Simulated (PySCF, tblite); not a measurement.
# C5H6BBr: geometry, infrared bands and NMR shifts

What infrared bands and NMR shifts should C5H6BBr (`C=C(BBr)C#CC`) show?

Computed with tblite 0.8.0 and PySCF 2.14.0, with density-fitted response routines of our own, on a single molecule in the gas phase. Atoms count from 0, in the outputs and in this text.

**1. The molecule as given**

13 atoms, charge 0, multiplicity 1; geometry from: force field or distance geometry start.

Bonds of the start (Å): C0–C1 1.34, C1–B2 1.56, B2–Br3 1.98, C1–C4 1.44, C4–C5 1.22, C5–C6 1.47, C0–H7 1.08, C0–H8 1.10, B2–H9 1.20, C6–H10 1.10, C6–H11 1.12, C6–H12 1.09.

**2. Geometry optimisation with GFN2-xTB**

The job: settings as JSON, then the geometry in Å.

```
{"job": {"kind": "relax", "xc": "GFN2-xTB", "basis": "xTB"}, "charge": 0, "multiplicity": 1}
C      1.687900    -1.474100    -0.041600
C      1.190700    -0.233800    -0.003900
B      2.101800     1.024700     0.122100
Br     3.608800     1.007800     1.403100
C     -0.230400    -0.023600    -0.041100
C     -1.440600     0.153500    -0.099000
C     -2.889300     0.370800    -0.152700
H      2.748400    -1.686900     0.000800
H      1.033000    -2.352300    -0.119200
H      1.974000     1.977500    -0.590100
H     -3.291900     0.134500     0.841900
H     -3.356800    -0.298900    -0.913200
H     -3.140000     1.401300    -0.425000
```

Launch:

```console
> OMP_NUM_THREADS=1 python probes_run.py task.json out
```

The driver reads the jobs from task.json and runs them one after another.

The program printed:

```text
step      E/eV     max force
  0    -517.38966    1.662
  1    -517.41932    3.781
  2    -517.51487    1.216
  3    -517.54596    0.636
  4    -517.55911    0.493
  5    -517.56771    0.237
  6    -517.57195    0.196
  7    -517.57506    0.159
  8    -517.57805    0.170
  9    -517.58060    0.146
 10    -517.58245    0.133
 11    -517.58395    0.111
 12    -517.58566    0.105
 13    -517.58773    0.126
 14    -517.58984    0.147
 15    -517.59172    0.109
 16    -517.59354    0.125
 17    -517.59569    0.126
 18    -517.59802    0.142
 19    -517.60007    0.115
 20    -517.60179    0.114
 21    -517.60350    0.148
 22    -517.60574    0.145
 23    -517.60863    0.173
 24    -517.61143    0.145
 25    -517.61361    0.117
 26    -517.61570    0.147
 27    -517.61820    0.139
 28    -517.62089    0.165
 29    -517.62340    0.128
 30    -517.62531    0.164
 31    -517.62770    0.115
 32    -517.63047    0.126
 33    -517.63236    0.118
 34    -517.63367    0.101
 35    -517.63443    0.072
 36    -517.63536    0.089
 37    -517.63656    0.120
 38    -517.63841    0.149
 39    -517.64010    0.217
 40    -517.64195    0.138
 41    -517.64337    0.086
 42    -517.64484    0.107
 43    -517.64591    0.119
 44    -517.64712    0.084
 45    -517.64769    0.058
 46    -517.64817    0.059
 47    -517.64877    0.080
 48    -517.64950    0.077
 49    -517.65016    0.069
 50    -517.65067    0.071
 51    -517.65121    0.078
 52    -517.65184    0.086
 53    -517.65251    0.066
 54    -517.65292    0.047
 55    -517.65330    0.044
 56    -517.65368    0.051
 57    -517.65406    0.057
 58    -517.65431    0.043
 59    -517.65443    0.037
 60    -517.65456    0.031
 61    -517.65465    0.024
 62    -517.65471    0.018
 63    -517.65474    0.013
 64    -517.65477    0.014
 65    -517.65480    0.013
 66    -517.65483    0.015
 67    -517.65485    0.015
 68    -517.65489    0.013
 69    -517.65493    0.016
 70    -517.65496    0.020
 71    -517.65499    0.018
 72    -517.65502    0.014
 73    -517.65504    0.012
 74    -517.65506    0.007
```

Along the way: (not every step is listed)

| step | energy from step 0 (eV) | largest force (eV/Å) |
| --- | --- | --- |
| 0 | 0.0000 | 1.6625 |
| 1 | -0.0297 | 3.7812 |
| 2 | -0.1252 | 1.2160 |
| 3 | -0.1563 | 0.6360 |
| 4 | -0.1694 | 0.4931 |
| 5 | -0.1780 | 0.2365 |
| 6 | -0.1823 | 0.1958 |
| 7 | -0.1854 | 0.1593 |
| 8 | -0.1884 | 0.1701 |
| 14 | -0.2002 | 0.1475 |
| 20 | -0.2121 | 0.1139 |
| 26 | -0.2260 | 0.1471 |
| 32 | -0.2408 | 0.1256 |
| 38 | -0.2487 | 0.1490 |
| 44 | -0.2575 | 0.0844 |
| 50 | -0.2610 | 0.0710 |
| 56 | -0.2640 | 0.0508 |
| 62 | -0.2650 | 0.0176 |
| 68 | -0.2652 | 0.0130 |
| 69 | -0.2653 | 0.0163 |
| 70 | -0.2653 | 0.0195 |
| 71 | -0.2653 | 0.0185 |
| 72 | -0.2654 | 0.0137 |
| 73 | -0.2654 | 0.0118 |
| 74 | -0.2654 | 0.0073 |

Close pairs (by a distance rule), those that changed most:

| bond | before (Å) | after (Å) | change (Å) |
| --- | --- | --- | --- |
| B2–Br3 | 1.978 | 1.866 | -0.112 |
| C6–H11 | 1.116 | 1.090 | -0.026 |
| B2–H9 | 1.196 | 1.173 | -0.024 |
| C4–C5 | 1.224 | 1.203 | -0.022 |
| C5–C6 | 1.466 | 1.444 | -0.022 |
| C0–H8 | 1.098 | 1.079 | -0.020 |
| C1–C4 | 1.437 | 1.422 | -0.015 |
| C0–C1 | 1.337 | 1.347 | +0.010 |

The next job starts from the end point, and lists it.

**3. Harmonic vibrations with GFN2-xTB**

The job: settings as JSON, then the geometry in Å.

```
{"job": {"kind": "ir", "xc": "GFN2-xTB", "basis": "xTB"}, "charge": 0, "multiplicity": 1}
C      1.668729    -1.500065     0.081857
C      1.170112    -0.248997     0.093992
B      2.040481     1.029094     0.233675
Br     3.894617     0.912847     0.403512
C     -0.234658    -0.060349    -0.024104
C     -1.415899     0.143000    -0.123596
C     -2.835967     0.375590    -0.246664
H      2.727693    -1.686254     0.165997
H      1.032523    -2.365938    -0.012717
H      1.556882     2.097425     0.240298
H     -3.327684     0.174951     0.705234
H     -3.258599    -0.282366    -1.005864
H     -3.022619     1.411550    -0.529348
```

The program printed:

```text
mode    cm-1     km/mol
  1     -16.8      0.03
  2      46.0      3.87
  3      77.0      0.11
  4     159.3      5.93
  5     186.2      3.74
  6     252.5      1.60
  7     297.6      0.03
  8     312.2      0.82
  9     394.7      1.13
 10     473.2      3.09
 11     672.8      6.28
 12     713.8     97.55
 13     715.1      5.10
 14     737.9     12.72
 15     908.2     23.44
 16     927.5     28.08
 17    1017.6     11.53
 18    1025.8     18.90
 19    1046.1     95.34
 20    1117.4     46.07
 21    1290.2     92.94
 22    1387.9     10.13
 23    1404.9     14.53
 24    1451.6      5.60
 25    1452.7      5.77
 26    1590.5     34.62
 27    2372.1     75.12
 28    2637.0     71.63
 29    3000.0     19.61
 30    3001.5     21.54
 31    3008.8     29.49
 32    3088.1      9.62
 33    3115.5     36.35
```

Which atoms move in the most intense modes:

| cm⁻¹ | km/mol | atoms |
| --- | --- | --- |
| 714 | 97.5 | H9 42 %, B2 30 %, H7 13 % |
| 1046 | 95.3 | H9 35 %, H7 15 %, H8 12 %, C0 10 % |
| 1117 | 46.1 | H9 30 %, B2 20 %, C4 13 %, C6 11 % |
| 1290 | 92.9 | C1 47 %, C5 13 %, C4 12 % |
| 1590 | 34.6 | C1 47 %, C0 42 % |
| 2372 | 75.1 | C5 50 %, C4 48 % |
| 2637 | 71.6 | H9 92 % |
| 3116 | 36.4 | H7 47 %, H8 43 % |

**4. Nuclear shieldings: PBE0/pcSseg-1**

Settings changed since step 3:

```diff
@@ -1,2 +1,2 @@
-{"job": {"kind": "ir", "xc": "GFN2-xTB", "basis": "xTB"}, "charge": 0, "multiplicity": 1}
+{"job": {"kind": "nmr", "xc": "PBE0", "basis": "pcSseg-1"}, "charge": 0, "multiplicity": 1}
 C      1.668729    -1.500065     0.081857
```

Method: GIAO PBE0/pcSseg-1 NMR shielding, non-relativistic, gas phase.

The program printed:

```text
coarse grid: 53248 points
cycle   1  E = -2792.1815269347  dE = -2.985e-01  |g| = 7.581e-01  |ddm| = 3.922e+00
cycle   2  E = -2792.1919226150  dE = -1.040e-02  |g| = 4.512e-01  |ddm| = 9.049e-01
cycle   3  E = -2792.2170813100  dE = -2.516e-02  |g| = 1.444e-01  |ddm| = 5.486e-01
cycle   4  E = -2792.2206770873  dE = -3.596e-03  |g| = 7.732e-02  |ddm| = 2.035e-01
cycle   5  E = -2792.2221511863  dE = -1.474e-03  |g| = 1.214e-02  |ddm| = 7.077e-02
cycle   6  E = -2792.2221810429  dE = -2.986e-05  |g| = 6.161e-03  |ddm| = 1.870e-02
cycle   7  E = -2792.2221912840  dE = -1.024e-05  |g| = 9.418e-04  |ddm| = 6.197e-03
cycle   8  E = -2792.2221915395  dE = -2.555e-07  |g| = 2.527e-04  |ddm| = 1.615e-03
final grid: 112560 points
cycle   9  E = -2792.2222015878  dE = -8.407e-09  |g| = 3.017e-04  |ddm| = 2.277e-03
cycle  10  E = -2792.2222015659  dE =  2.187e-08  |g| = 4.190e-04  |ddm| = 6.137e-04
cycle  11  E = -2792.2222016058  dE = -3.997e-08  |g| = 1.139e-04  |ddm| = 3.909e-04
cycle  12  E = -2792.2222016091  dE = -3.231e-09  |g| = 8.124e-06  |ddm| = 9.343e-05
cycle  13  E = -2792.2222016091  dE = -1.182e-11  |g| = 3.563e-06  |ddm| = 1.056e-05
converged SCF energy = -2792.2222016091

GIAO shielding tensors (ppm)
atom      isotropic    diamagn.    paramagn.     s11        s22        s33       span
  0 C       30.570     253.119    -222.548    -91.604     22.317    160.999    252.603
  1 C       45.734     264.299    -218.565    -69.803     35.680    171.323    241.125
  2 B       32.298     190.344    -158.046    -10.372      2.013    105.252    115.624
  3 Br    2163.673    3123.656    -959.983   1417.607   2165.224   2908.188   1490.581
  4 C       97.895     250.077    -152.183      2.483     12.457    278.745    276.262
  5 C       88.172     268.247    -180.075     24.999     25.932    213.586    188.586
  6 C      181.094     254.225     -73.131    174.120    174.851    194.311     20.191
  7 H       24.440      30.035      -5.594     21.109     22.439     29.773      8.664
  8 H       24.839      31.773      -6.934     21.682     24.177     28.658      6.976
  9 H       24.562      28.789      -4.227     20.737     22.805     30.144      9.407
 10 H       29.465      29.008       0.457     24.557     27.666     36.174     11.618
 11 H       29.490      29.010       0.480     24.439     27.761     36.269     11.831
 12 H       29.432      29.142       0.290     24.283     27.919     36.095     11.812
```

It took 23 s on 1 thread of Arm Neoverse V2, shared host; peak memory 0.82 GiB.

Shifts follow as δ = σ(reference) − σ, with reference shieldings (ppm) from runs at the same level and on the same kind of geometry: ¹H TMS 31.72, ¹³C TMS 186.9, ¹¹B BF3·OEt2 100.1, ⁷⁹Br HBr 2622. The references are single molecules in the gas phase. Atoms listed in one row are averaged.

| atoms | environment | σ (ppm) | δ (ppm) | δ scaled to CDCl3 |
| --- | --- | --- | --- | --- |
| C0 | terminal =CH2 carbon | 30.6 | 156.4 | 150.7 |
| C1 | fully substituted alkene carbon | 45.7 | 141.2 | 135.9 |
| C5 | alkyne carbon | 88.2 | 98.8 | 94.5 |
| C4 | alkyne carbon | 97.9 | 89.0 | 85.0 |
| C6 | propargylic methyl carbon | 181.1 | 5.8 | 3.8 |
| H7 | hydrogen on a terminal =CH2 carbon | 24.44 | 7.28 | 6.97 |
| H9 | hydrogen on a boron bonded to C, Br | 24.56 | 7.15 | – |
| H8 | hydrogen on a terminal =CH2 carbon | 24.84 | 6.88 | 6.59 |
| H10, H11, H12 | hydrogen on a propargylic methyl carbon | 29.46 | 2.25 | 2.23 |
| B2 | boron bonded to C, Br, H | 32.3 | 67.8 | – |
| Br3 | bromine bonded to B | 2164 | 458 | – |

The scaled column applies a straight-line fit of computed shieldings to shifts measured in CDCl3, with any fitted terms for Cl, Br or S neighbours (root-mean-square error 0.16 ppm for H, 1.9 ppm for C).

The run also stored atomic charges by several schemes (e):

| atoms | Mulliken | IAO | Hirshfeld | ESP fit |
| --- | --- | --- | --- | --- |
| C0 | -0.02 | -0.22 | -0.05 | -0.50 |
| C1 | -0.60 | -0.14 | -0.07 | 0.45 |
| B2 | 0.44 | 0.02 | 0.13 | 0.01 |
| Br3 | -0.22 | 0.02 | -0.02 | -0.09 |
| C4 | 0.18 | -0.07 | -0.07 | -0.53 |
| C5 | -0.30 | -0.04 | -0.04 | 0.26 |
| C6 | -0.19 | -0.44 | -0.10 | -0.57 |

Mayer bond orders: C0–C1 1.86, C1–B2 0.97, B2–Br3 1.14, C1–C4 1.14, C4–C5 2.36, C5–C6 1.25.

**5. What came out**

```
                                                              quantity                              value
                             strongest single infrared mode (GFN2-xTB)                714 cm⁻¹, 98 km/mol
                                          zero-point energy (GFN2-xTB)                      57.0 kcal/mol
                                ¹³C shifts against TMS (PBE0/pcSseg-1)  156.4, 141.2, 98.8, 89.0, 5.8 ppm
¹H shifts against TMS (PBE0/pcSseg-1, means over atoms taken as alike)         7.28, 7.15, 6.88, 2.25 ppm
                           ¹¹B shifts against BF3·OEt2 (PBE0/pcSseg-1)                           67.8 ppm
                               ⁷⁹Br shifts against HBr (PBE0/pcSseg-1)                            458 ppm
```

In words: Relaxing lowered the energy by 0.265 eV in 74 steps; the close pair that moved most is B2–Br3, from 1.978 to 1.866 Å. The lowest mode is slightly imaginary (17i cm⁻¹), a soft motion within the noise of the Hessian, so the minimum is not strictly shown. GFN2-xTB is a fitted tight-binding method: band positions and strengths are rough. Its intensities can rank the bands wrongly. The most deshielded carbon is C0 (terminal =CH2 carbon), at 156.4 ppm: as expected for a trigonal carbon in a double bond. At PBE0/pcSseg-1: The widest tensor belongs to Br3: span 1491 ppm, with a paramagnetic part of -960 ppm. Spin-orbit coupling is left out, which matters for shieldings and couplings at and beside the heavy atoms.
